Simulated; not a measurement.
# CClF3: one candidate structure

Aim: relax CClF3 from this start, cubic perovskite type (Pm-3m, No. 221), and see where it ends.

Program: an electronic-structure code. Level of theory: DFT PBE, scalar-relativistic, plane waves, PAW. These are calculated values, not measurements.

2 further runs of the same task are left out: 2 set aside as unsound or not needed. Runs told in other sessions of the task aren't counted.

**1. Starting point**

The structure is cubic, space group Pm-3m (No. 221). The conventional cell has a = 4.275 Å, b = 4.275 Å, c = 4.275 Å, α = 90.00°, β = 90.00°, γ = 90.00°. C (site symmetry m-3m) is surrounded by 12 F at 3.02 Å. Cl (site symmetry m-3m) is surrounded by 6 F at 2.14 Å. F (site symmetry 4/mmm) has 2 Cl at 2.14 Å in its first shell of neighbours.

Structure file:

```cif
data_structure
_symmetry_space_group_name_H-M 'P 1'
_symmetry_Int_Tables_number 1
_cell_length_a 4.2746
_cell_length_b 4.2746
_cell_length_c 4.2746
_cell_angle_alpha 90.000
_cell_angle_beta 90.000
_cell_angle_gamma 90.000
_cell_volume 78.11
loop_
_atom_site_label
_atom_site_type_symbol
_atom_site_fract_x
_atom_site_fract_y
_atom_site_fract_z
_atom_site_occupancy
C1 C 0.00000 0.00000 0.00000 1
Cl1 Cl 0.50000 0.50000 0.50000 1
F1 F 0.00000 0.50000 0.50000 1
F2 F 0.50000 0.00000 0.50000 1
F3 F 0.50000 0.50000 0.00000 1
```

This is candidate A: cubic perovskite type (Pm-3m, No. 221).

**2. Probe: one point at the start (candidate A)**

input.yaml reads:

```yaml
crystal:
  lattice:
    - [4.2746241625, 0.0, 0.0]
    - [0.0, 4.2746241625, 0.0]
    - [0.0, 0.0, 4.2746241625]
  atoms:
    - { symbol: C, position: [0.0, 0.0, 0.0] }
    - { symbol: Cl, position: [0.5, 0.5, 0.5] }
    - { symbol: F, position: [0.0, 0.5, 0.5] }
    - { symbol: F, position: [0.5, 0.0, 0.5] }
    - { symbol: F, position: [0.5, 0.5, 0.0] }
basis:
  ecutwfc: 420
kpoints:
  mp_grid: { grid: [4, 4, 4] }
hamiltonian:
  xc: pbe
scf:
  occupations: { method: gaussian, width: 0.1 }
  lower_state_search: "off"
output:
  forces: true
  stress: true
  eigenvalues: true
```

Started as:

```console
$ dft run input.yaml --threads 1 --pin off --max-ram 2560MiB --backend cpu --events-out ev --progress --plain --runs-dir out
```

The log of the run, shortened:

```text
[...]
SCF converged after 8 iterations
Free energy (F): -3739.846759 eV
[...]
E sigma→0 (E₀):  -3739.816382 eV
Entropy (-TS):   -0.060754 eV (-12.151 meV/atom)
Fermi energy:    1.253916 eV
[...]
--- Forces (eV/Å), atoms counted from 1 ---
  atom   1  C     -0.00000000    -0.00000000     0.00000000
  atom   2  Cl     0.00000000     0.00000000     0.00000000
  atom   3  F      0.00000000     0.00000000    -0.00000000
  atom   4  F      0.00000000    -0.00000000    -0.00000000
  atom   5  F      0.00000000    -0.00000000    -0.00000000
[...]
--- Stress (GPa, compression-positive) ---
       -0.933448      -0.000000       0.000000
       -0.000000      -0.933448       0.000000
        0.000000       0.000000      -0.933448
  P = ⅓ Tr σ = -0.9334 GPa (-9.334 kbar)
--- Band table (eV; the first three rows and the last of 10) ---
  k-point 0: bands = ["-21.5475", "-20.6829", "-20.6829", "-13.4939", "-7.5347", "-5.9254", "-5.9254", "-5.9254", "-1.8498", "-1.8498", "-1.8498", "-1.6582", "-1.6582", "-1.6582", "1.5928", "1.5928", "1.5928", "2.8189", "2.8189", "2.8189", "9.9986"]
[...]
```

It took 1 s on 1 thread of Arm Neoverse V2, shared host; peak memory 0.29 GiB.

From the probe: pressure -0.9 GPa, largest force 0.00 eV/Å, gap on this mesh none (metal). The gap decides the next run's mesh: 10×10×10 points.

**3. Relaxing cell and atoms (candidate A)**

input.yaml reads:

```yaml
crystal:
  lattice:
    - [4.2746241625, 0.0, 0.0]
    - [0.0, 4.2746241625, 0.0]
    - [0.0, 0.0, 4.2746241625]
  atoms:
    - { symbol: C, position: [0.0, 0.0, 0.0], spin: 1.45 }
    - { symbol: Cl, position: [0.5, 0.5, 0.5], spin: 0.5 }
    - { symbol: F, position: [0.0, 0.5, 0.5], spin: 0.16 }
    - { symbol: F, position: [0.5, 0.0, 0.5], spin: 0.16 }
    - { symbol: F, position: [0.5, 0.5, 0.0], spin: 0.16 }
basis:
  ecutwfc: 420
kpoints:
  mp_grid: { grid: [10, 10, 10] }
hamiltonian:
  xc: pbe
scf:
  occupations: { method: gaussian, width: 0.1 }
output:
  forces: true
  stress: true
  eigenvalues: true
  populations: true
magnetization:
  spin_polarized: true
relax:
  adjacent_minimum: "off"
  f_tol: 0.01
  max_steps: 80
  cell: { stress_tol: 0.05 }
```

Started as:

```console
$ dft run input.yaml --threads 1 --pin off --max-ram 2560MiB --backend cpu --events-out ev --progress --plain --runs-dir out
```

The log of the run:

```text
Warning: RAYON_NUM_THREADS=1 ignored (pool sized by the plan → 1); use --threads N
Engine: dft, aarch64-unknown-linux-gnu
Pseudopotentials: kind: paw
Pseudopotential: C, paw, valence charge 4, recommended cutoff 420 eV (normal), C.paw
Pseudopotential: Cl, paw, valence charge 7, recommended cutoff 420 eV (normal), Cl.paw
Pseudopotential: F, paw, valence charge 7, recommended cutoff 420 eV (normal), F.paw
Functional definition: PBE
  parameter kappa = 0.804
  parameter beta = 0.06672455060314922
  exchange = pbe_x(kappa = kappa, mu = beta*pi^2/3)
  correlation = pbe_c(beta = beta)
Crystal: 5 atoms, lattice volume = 78.108 Å³
Basis set: ecut = 420 eV, 1551 PW (Γ), exchange–correlation on 60×60×60 points (8 copies of the dense FFT grid, shifted against one another)
Bands: 23, of which v1, the nominal top of the filled ones, is band 16 counted from 1 (15 counted from 0)
Symmetry: 48 space group operations
Space group: Pm-3m (ITA 221), of the structure as read, at distance tolerance 4.3e-5 Å
Magnetic group: BNS 221.92 (UNI 1594), of the structure as read, at distance tolerance 4.3e-5 Å
k-points: 56 of 1000
Non-local potential: C, projectors of the file, l = 0: 2, l = 1: 2, l = 2: 1
Non-local potential: Cl, projectors of the file, l = 0: 2, l = 1: 2, l = 2: 2
Non-local potential: F, projectors of the file, l = 0: 2, l = 1: 2, l = 2: 1
PAW form: soft (Blöchl's): semilocal exchange-correlation on the pseudo side does not see the compensation charge
PAW one-centre angular grid: C, 110 points (default); XC on 64 Gauss nodes
PAW one-centre angular grid: Cl, 110 points (default); XC on 64 Gauss nodes
PAW one-centre angular grid: F, 110 points (default); XC on 64 Gauss nodes
Starting moments: Σ|m| = 2.43 μB on 5 of 5 sites
Initial wavefunctions: pseudopotential atomic-orbital guess
Functional: x = pbe(κ = 0.804, μ = 0.2195149727645171), c = pbe(β = 0.06672455060314922)
SCF iter   1: F=—  HF=-3743.629417 eV  |F-HF|=—  |Δ(HF+E_count)|=         —  Δρ=9.59e-2 (↑9.59e-2 ↓4.72e-2)  dr2=2.61e1  dr2_m=1.20e0  M=3.475 μB ∫|m|=3.475 μB  β_m=0.30  ethr=3.10e-3  ⟨swp⟩=5.2  Hψ=11889  notcnv=0
preconditioner: auto → Kerker (q_TF=auto, 2.351 Å⁻¹)  [metal: Δε(μ)=0.022 eV  Ē_g=13.571 eV  σ=0.100 eV  W_gap=0.12  n_scr=18 (ndim 8)  ℏωp=23.8 eV  f_vac=0.055  D(μ)=1.99/eV (n_scr^D=18)]
spin=Collinear: Kerker preconditioning applied to the charge; magnetization (m = ρ↑ − ρ↓) channel mixes plain (no charge-response kernel on spin).
SCF iter   2: F=—  HF=-3740.826905 eV  |F-HF|=—  |Δ(HF+E_count)|=    2.80e0  Δρ=2.52e-2 (↑2.37e-2 ↓2.52e-2)  dr2=7.14e-1  dr2_m=9.48e-2  M=1.743 μB ∫|m|=1.746 μB  β_m=0.30  ethr=3.10e-3  ⟨swp⟩=2.5  Hψ=5568  notcnv=0  defer=223
SCF iter   3: F=—  HF=-3740.758100 eV  |F-HF|=—  |Δ(HF+E_count)|=   6.88e-2  Δρ=1.81e-2 (↑1.54e-2 ↓1.81e-2)  dr2=3.63e-1  dr2_m=2.02e-2  M=1.968 μB ∫|m|=1.969 μB  β_m=0.30  ethr=2.23e-3  ⟨swp⟩=1.9  Hψ=3619  notcnv=0  defer=193
SCF iter   4: F=—  HF=-3740.696843 eV  |F-HF|=—  |Δ(HF+E_count)|=   6.13e-2  Δρ=1.62e-2 (↑1.62e-2 ↓1.18e-2)  dr2=4.45e-1  dr2_m=8.40e-2  M=1.440 μB ∫|m|=1.455 μB  β_m=0.30  ethr=1.14e-3  ⟨swp⟩=2.2  Hψ=2864  notcnv=0  defer=193
SCF iter   5: F=—  HF=-3740.693233 eV  |F-HF|=—  |Δ(HF+E_count)|=   3.61e-3  Δρ=1.29e-2 (↑1.29e-2 ↓3.38e-3)  dr2=3.77e-1  dr2_m=2.27e-2  M=1.969 μB ∫|m|=1.972 μB  β_m=0.30  ethr=1.14e-3  ⟨swp⟩=2.0  Hψ=3793  notcnv=0  defer=192
SCF iter   6: F=—  HF=-3740.705908 eV  |F-HF|=—  |Δ(HF+E_count)|=   1.27e-2  Δρ=1.51e-2 (↑1.51e-2 ↓1.23e-2)  dr2=5.48e-1  dr2_m=6.54e-2  M=1.313 μB ∫|m|=1.343 μB  β_m=0.30  ethr=1.14e-3  ⟨swp⟩=2.0  Hψ=2893  notcnv=0  defer=192
SCF iter   7: F=—  HF=-3740.693760 eV  |F-HF|=—  |Δ(HF+E_count)|=   1.21e-2  Δρ=7.19e-3 (↑7.19e-3 ↓7.17e-3)  dr2=1.75e-1  dr2_m=1.54e-2  M=1.436 μB ∫|m|=1.455 μB  β_m=0.30  ethr=1.14e-3  ⟨swp⟩=1.1  Hψ=3373  notcnv=0  defer=192
SCF iter   8: F=—  HF=-3740.687848 eV  |F-HF|=—  |Δ(HF+E_count)|=   5.91e-3  Δρ=3.51e-3 (↑3.51e-3 ↓2.05e-3)  dr2=4.39e-3  dr2_m=5.34e-3  M=1.632 μB ∫|m|=1.640 μB  β_m=0.30  ethr=5.47e-4  ⟨swp⟩=1.0  Hψ=2472  notcnv=0  defer=192
Mixer restart at iter 8: flushing history
spin-set hold released at iteration 8 (site moments contracting): the magnetisation degrees of freedom join the quasi-Newton model from the next iteration; the mixer history was flushed
SCF iter   9: F=—  HF=-3740.689405 eV  |F-HF|=—  |Δ(HF+E_count)|=   1.56e-3  Δρ=2.51e-3 (↑1.55e-3 ↓2.51e-3)  dr2=2.88e-3  dr2_m=2.78e-3  M=1.563 μB ∫|m|=1.577 μB  β_m=0.37  ethr=1.37e-5  ⟨swp⟩=1.1  Hψ=2587  notcnv=0  defer=192
SCF iter  10: F=—  HF=-3740.690740 eV  |F-HF|=—  |Δ(HF+E_count)|=   1.33e-3  Δρ=3.46e-3 (↑3.46e-3 ↓9.86e-4)  dr2=1.10e-2  dr2_m=3.36e-3  M=1.611 μB ∫|m|=1.623 μB  β_m=0.06  ethr=9.00e-6  ⟨swp⟩=1.0  Hψ=2701  notcnv=0  defer=192  recentre
SCF iter  11: F=—  HF=-3740.690200 eV  |F-HF|=—  |Δ(HF+E_count)|=   5.40e-4  Δρ=1.91e-3 (↑1.68e-3 ↓1.91e-3)  dr2=1.85e-4  dr2_m=2.28e-3  M=1.564 μB ∫|m|=1.579 μB  β_m=0.08  ethr=9.00e-6  ⟨swp⟩=1.0  Hψ=2425  notcnv=0  defer=192
SCF iter  12: F=—  HF=-3740.691414 eV  |F-HF|=—  |Δ(HF+E_count)|=   1.21e-3  Δρ=1.54e-3 (↑1.54e-3 ↓1.48e-3)  dr2=4.43e-5  dr2_m=1.62e-3  M=1.538 μB ∫|m|=1.558 μB  β_m=0.09  ethr=5.78e-7  ⟨swp⟩=2.3  Hψ=3946  notcnv=0  defer=192
SCF iter  13: F=—  HF=-3740.693309 eV  |F-HF|=—  |Δ(HF+E_count)|=   1.90e-3  Δρ=1.10e-3 (↑1.10e-3 ↓9.25e-4)  dr2=4.12e-4  dr2_m=6.97e-4  M=1.477 μB ∫|m|=1.515 μB  β_m=0.23  ethr=1.38e-7  ⟨swp⟩=2.0  Hψ=4429  notcnv=0  defer=193
SCF iter  14: F=—  HF=-3740.695179 eV  |F-HF|=—  |Δ(HF+E_count)|=   1.87e-3  Δρ=1.16e-3 (↑1.16e-3 ↓2.37e-4)  dr2=1.97e-3  dr2_m=2.72e-4  M=1.331 μB ∫|m|=1.590 μB  β_m=0.48  ethr=1.38e-7  ⟨swp⟩=3.1  Hψ=5462  notcnv=0  defer=193
SCF iter  15: F=-3740.695364 eV  HF=-3740.695324 eV  |F-HF|=3.95e-5  |Δ(HF+E_count)|=   1.45e-4  Δρ=2.83e-4 (↑2.83e-4 ↓2.23e-4)  dr2=3.23e-5  dr2_m=4.04e-5  M=1.274 μB ∫|m|=1.615 μB  β_m=0.66  ethr=1.38e-7  ⟨swp⟩=2.0  Hψ=4222  notcnv=0  defer=193
SCF iter  16: F=-3740.695442 eV  HF=-3740.695427 eV  |F-HF|=1.55e-5  |Δ(HF+E_count)|=   1.02e-4  Δρ=7.19e-5 (↑7.19e-5 ↓6.05e-5)  dr2=9.52e-6  dr2_m=1.37e-6  M=1.238 μB ∫|m|=1.654 μB  β_m=0.78  ethr=1.01e-7  ⟨swp⟩=2.0  Hψ=4195  notcnv=0  defer=193
SCF iter  17: F=-3740.695442 eV  HF=-3740.695444 eV  |F-HF|=1.86e-6  |Δ(HF+E_count)|=   1.74e-5  Δρ=4.68e-5 (↑4.68e-5 ↓4.12e-5)  dr2=7.77e-6  dr2_m=7.01e-7  M=1.239 μB ∫|m|=1.652 μB  β_m=0.88  ethr=2.97e-8  ⟨swp⟩=2.0  Hψ=3700  notcnv=0  defer=193
SCF iter  18: F=-3740.695447 eV  HF=-3740.695448 eV  |F-HF|=1.37e-6  |Δ(HF+E_count)|=   4.03e-6  Δρ=3.69e-5 (↑3.69e-5 ↓7.99e-6)  dr2=2.29e-6  dr2_m=2.59e-7  M=1.234 μB ∫|m|=1.658 μB  β_m=0.94  ethr=2.43e-8  ⟨swp⟩=2.4  Hψ=4120  notcnv=0  defer=193
SCF iter  19: F=-3740.695449 eV  HF=-3740.695449 eV  |F-HF|=1.25e-7  |Δ(HF+E_count)|=   7.03e-7  Δρ=7.58e-6 (↑7.45e-6 ↓7.58e-6)  dr2=1.71e-7  dr2_m=2.68e-8  M=1.237 μB ∫|m|=1.655 μB  β_m=0.97  ethr=7.17e-9  ⟨swp⟩=2.1  Hψ=3727  notcnv=0  defer=193
SCF iter  20: F=-3740.695449 eV  HF=-3740.695449 eV  |F-HF|=3.61e-8  |Δ(HF+E_count)|=   4.83e-8  Δρ=3.88e-6 (↑3.88e-6 ↓3.19e-6)  dr2=4.30e-8  dr2_m=4.36e-9  M=1.236 μB ∫|m|=1.656 μB  β_m=0.99  ethr=3.13e-10  ⟨swp⟩=8.8  Hψ=10843  notcnv=0
iter 21 did not close the SCF: its close was put off until two iterations running show no level that it waits for move by more than its bar (scf_convergence_deferred on its scf_iter line)
SCF iter  21: F=-3740.695449 eV  HF=-3740.695449 eV  |F-HF|=1.18e-10  |Δ(HF+E_count)|=   2.65e-9  Δρ=3.76e-7 (↑3.76e-7 ↓3.48e-7)  dr2=2.32e-10  dr2_m=6.08e-11  M=1.237 μB ∫|m|=1.656 μB  β_m=0.91  ethr=1.35e-10  ⟨swp⟩=3.0  Hψ=6196  notcnv=0
SCF iter  22: F=-3740.695449 eV  HF=-3740.695449 eV  |F-HF|=1.31e-10  |Δ(HF+E_count)|=  1.21e-10  Δρ=2.46e-7 (↑2.46e-7 ↓1.54e-7)  dr2=1.59e-10  dr2_m=1.31e-11  M=1.237 μB ∫|m|=1.656 μB  ethr=1.00e-12  ⟨swp⟩=1.0  Hψ=7054  notcnv=0
at 1 of the mixer's solves, the last at iteration 14, it left a direction of its history that read negative out of its fit and stepped the other way along it
SCF 1 converged in 22 iterations: F = -3740.695449 eV  dr2 = 1.59e-10
relax step   1: F+E_penalty+E_count = -3740.69544874 eV  Δ(F+E_penalty+E_count) = +0.000e0 eV  max|allowed force component| = 3.165e-29 eV/Å  Δτ_max = 0.0000 Å  P = -1.176 GPa  Ω = 78.108 Å³  (22 SCF iters, dr2 threshold 1.00e-7 eV, accepted)
[... 18 lines left out ...]
relax step   2: F+E_penalty+E_count = -3740.70404178 eV  Δ(F+E_penalty+E_count) = -8.593e-3 eV  max|allowed force component| = 4.155e-30 eV/Å  Δτ_max = 0.0000 Å  P = -0.490 GPa  Ω = 77.104 Å³  energy of the carried Pulay correction = +3.354e-3 eV  (9 SCF iters, dr2 threshold 5.00e-7 eV, accepted)
[... 15 lines left out ...]
relax step   3: F+E_penalty+E_count = -3740.70747046 eV  Δ(F+E_penalty+E_count) = -3.429e-3 eV  max|allowed force component| = 9.440e-30 eV/Å  Δτ_max = 0.0000 Å  P = +0.012 GPa  Ω = 76.402 Å³  energy of the carried Pulay correction = +5.727e-3 eV  (9 SCF iters, dr2 threshold 5.00e-7 eV, accepted)
[... 15 lines left out ...]
relax step   4: F+E_penalty+E_count = -3740.70242377 eV  Δ(F+E_penalty+E_count) = +5.047e-3 eV  max|allowed force component| = 4.497e-30 eV/Å  Δτ_max = 0.0000 Å  P = -0.125 GPa  Ω = 76.402 Å³  stress off target by 1.25e-1 GPa  SCF on the basis re-selected at this cell (its energy is not comparable with the rows above)  (10 SCF iters)
[... 13 lines left out ...]
relax step   5: F+E_penalty+E_count = -3740.70306208 eV  Δ(F+E_penalty+E_count) = -6.383e-4 eV  max|allowed force component| = 3.734e-30 eV/Å  Δτ_max = 0.0000 Å  P = -0.006 GPa  Ω = 76.234 Å³  energy of the carried Pulay correction = +5.692e-4 eV  (7 SCF iters, dr2 threshold 3.93e-8 eV, accepted)
[... 11 lines left out ...]
relax step   6: F+E_penalty+E_count = -3740.70242684 eV  Δ(F+E_penalty+E_count) = +6.352e-4 eV  max|allowed force component| = 5.969e-30 eV/Å  Δτ_max = 0.0000 Å  P = -0.015 GPa  Ω = 76.234 Å³  stress off target by 1.49e-2 GPa  SCF on the basis re-selected at this cell (its energy is not comparable with the rows above)  (7 SCF iters)
basis re-selected at this cell: Δ(F+E_penalty+E_count) = +6.352e-4 eV, ΔP = -0.008 GPa vs the last step (what re-selecting the basis moved, of the pressure what is left beyond the Pulay correction that the steps carried, after the strain that the cell walked since its last selection, with what the two solves' SCF thresholds leave and, on support functions, any second-order correction that the steps lacked; it is no measure of the basis error at this ecutwfc). This SCF's stress stands 1.49e-2 GPa from its target on what of the cell is left free (relax.cell.stress_tol is 5.00e-2 GPa) and its largest allowed force component is 5.97e-30 eV/Å (relax.f_tol is 1.00e-2 eV/Å): within both
SCF converged after 7 iterations
Magnetization: 1.2689 μB (16.6345 up, 15.3655 down)
Absolute magnetization: 1.6429 μB (∫|ρ↑−ρ↓|, with the PAW one-centre terms)
Spin contamination: 0.1943 ħ² per cell (⟨S²⟩ above its minimum at these occupations)
Per-site moments (μB) at R_I (Å): [(1.2939673292116025, 1.2367761516779894), (-0.06683848809957474, 0.8745328036613086), (-0.03254157800271337, 0.8745328036613086), (-0.032541578002713456, 0.8745328036613086), (-0.032541578002713546, 0.8745328036613086)]
Free energy (F): -3740.702427 eV
Harris-Foulkes:  -3740.702427 eV  (|F-HF|=5.46e-12)
Internal energy: -3740.651448 eV  (E = F + TS)
E sigma→0 (E₀):  -3740.676938 eV
Entropy (-TS):   -0.050978 eV (-10.196 meV/atom)
Fermi energy:    1.115559 eV
--- Per-component energies (eV) ---
  E_band       = -213.871635
  E_kinetic    = 837.499565
  E_local      = -2371.808958  (includes V_loc(G=0)·N_el)
  E_nonlocal   = 278.436846
  E_hartree    = 854.635117
  E_xc         = -383.981734
  E_vxc        = -474.072557  (∫ρ·V_xc dr)
  E_paw        = -1352.952847  (= ΣΔE_a)
  E_vpaw       = -193.202875  (= ΣTr[D̂ρ^β])
  E_aug_tail   = 0.006039  (compensation charges beyond the density's cutoff)
  E_ewald      = -1602.485476
  E_smearing   = -0.050978  (= −TS)
  E_closure    = 0.000000  (closes the sum)
  Σ components = -3740.702427   (vs F -3740.702427, Δ=0.00e0)
--- Forces (eV/Å), atoms counted from 1 ---
  atom   1  C      0.00000000     0.00000000     0.00000000
  atom   2  Cl    -0.00000000     0.00000000    -0.00000000
  atom   3  F     -0.00000000     0.00000000    -0.00000000
  atom   4  F      0.00000000    -0.00000000     0.00000000
  atom   5  F      0.00000000     0.00000000     0.00000000
  max |Σ_I F_I| component: 1.22e-29 eV/Å
--- Stress (GPa, compression-positive) ---
       -0.014853      -0.000000       0.000000
       -0.000000      -0.014853       0.000000
        0.000000       0.000000      -0.014853
  P = ⅓ Tr σ = -0.0149 GPa (-0.149 kbar)
--- Band table (eV; the first three rows and the last of 112) ---
  k-point 0 ↑: bands = ["-21.4993", "-20.5674", "-20.5674", "-13.2935", "-7.8928", "-5.9229", "-5.9229", "-5.9229", "-1.7537", "-1.7537", "-1.7537", "-1.5241", "-1.5241", "-1.5241", "1.3133", "1.3133", "1.3133", "3.1203", "3.1203", "3.1203", "10.2565", "12.6147", "12.6147"]
  k-point 1 ↑: bands = ["-21.4792", "-20.5813", "-20.5671", "-13.3616", "-7.9009", "-5.9104", "-5.9104", "-5.7178", "-1.7582", "-1.7582", "-1.7360", "-1.5351", "-1.5351", "-1.5323", "1.2466", "1.2997", "1.2997", "2.8747", "3.1072", "3.1072", "10.3851", "12.7006", "12.7063"]
  k-point 2 ↑: bands = ["-21.4227", "-20.6218", "-20.5663", "-13.5311", "-7.9190", "-5.8774", "-5.8774", "-5.1486", "-1.7801", "-1.7801", "-1.6930", "-1.5563", "-1.5558", "-1.5558", "1.0682", "1.2641", "1.2641", "2.2152", "3.0732", "3.0732", "10.7397", "12.8072", "12.9103"]
  k-point 55 ↓: bands = ["-20.8274", "-20.8274", "-20.8274", "-15.3083", "-5.5337", "-2.7613", "-2.7613", "-2.7268", "-2.7268", "-2.7268", "-1.3611", "-1.3611", "-1.3611", "-1.1718", "-1.1718", "-1.1718", "-0.9543", "3.2567", "3.2567", "3.2567", "13.9549", "13.9549", "13.9549"]
--- Relaxed structure (4 steps of the walk, 4 accepted, 2 SCFs on fresh bases) ---
  F+E_penalty+E_count = -3740.70242684 eV   max|allowed force component| = 5.969e-30 eV/Å   (the final SCF, on the basis selected at the relaxed cell)
  cell:  # Å, volume = 76.2336 Å³
    - [4.240159048054829, 1.725312241846899e-33, -1.0191379289049122e-33]
    - [1.725312241846899e-33, 4.240159048054829, -6.419766481290786e-35]
    - [-1.08333559371782e-33, -6.419766481290786e-35, 4.240159048054829]
  atoms:
    - { symbol: C, position: [-3.238324808839331e-36, 1.982887292570269e-36, 2.639938703076473e-37] }
    - { symbol: Cl, position: [0.5, 0.5, 0.5] }
    - { symbol: F, position: [9.855771158180207e-37, 0.5, 0.5] }
    - { symbol: F, position: [0.5, -3.6372488798811337e-37, 0.5] }
    - { symbol: F, position: [0.5, 0.5, -1.4666326126898136e-37] }
--- Löwdin populations: 5 sites ---
  site symbol       q [e]    m [muB]
     0      C      3.6822     1.4534
     1     Cl      6.1151    -0.0872
     2      F      7.3588    -0.0354
     3      F      7.3588    -0.0354
     4      F      7.3588    -0.0354
  spilling = 0.003950 (of n_electrons = 32.000000)
```

It took 68 s on 1 thread of Arm Neoverse V2, shared host; peak memory 0.43 GiB.

The steps of the relaxation:

```
step  E - E(step 1) (eV/cell)  largest force component (eV/Å)  pressure (GPa)  volume (Å³)
   1                   0.0000                          0.0000           -1.18        78.11
   2                  -0.0086                          0.0000           -0.49        77.10
   3                  -0.0120                          0.0000            0.01        76.40
   4                  -0.0070                          0.0000           -0.13        76.40
   5                  -0.0076                          0.0000           -0.01        76.23
   6                  -0.0070                          0.0000           -0.01        76.23
```

Step 1 is the start. Steps 4, 6 each repeat the geometry before them on a plane-wave basis chosen anew, so the energy can jump there without any move.

|  | before | after | change |
| --- | --- | --- | --- |
| a (Å) | 4.275 | 4.240 | -0.8 % |
| b (Å) | 4.275 | 4.240 | -0.8 % |
| c (Å) | 4.275 | 4.240 | -0.8 % |
| volume (Å³/atom) | 15.62 | 15.25 | -2.4 % |
| shortest distance (Å) | 2.137 | 2.120 | -0.8 % |
| space group (0.01 Å) | Pm-3m | Pm-3m | same |

Forces and stress were held to the start's 48 operations: a distortion of lower symmetry was not tested.

Per atom:

| atom | moment in the atom's sphere (μB) | Löwdin electrons |
| --- | --- | --- |
| C1 | 1.29 | 3.68 |
| Cl2 | -0.07 | 6.12 |
| F3 | -0.03 | 7.36 |
| F4 | -0.03 | 7.36 |
| F5 | -0.03 | 7.36 |

(Continued in part 2 of 2.)
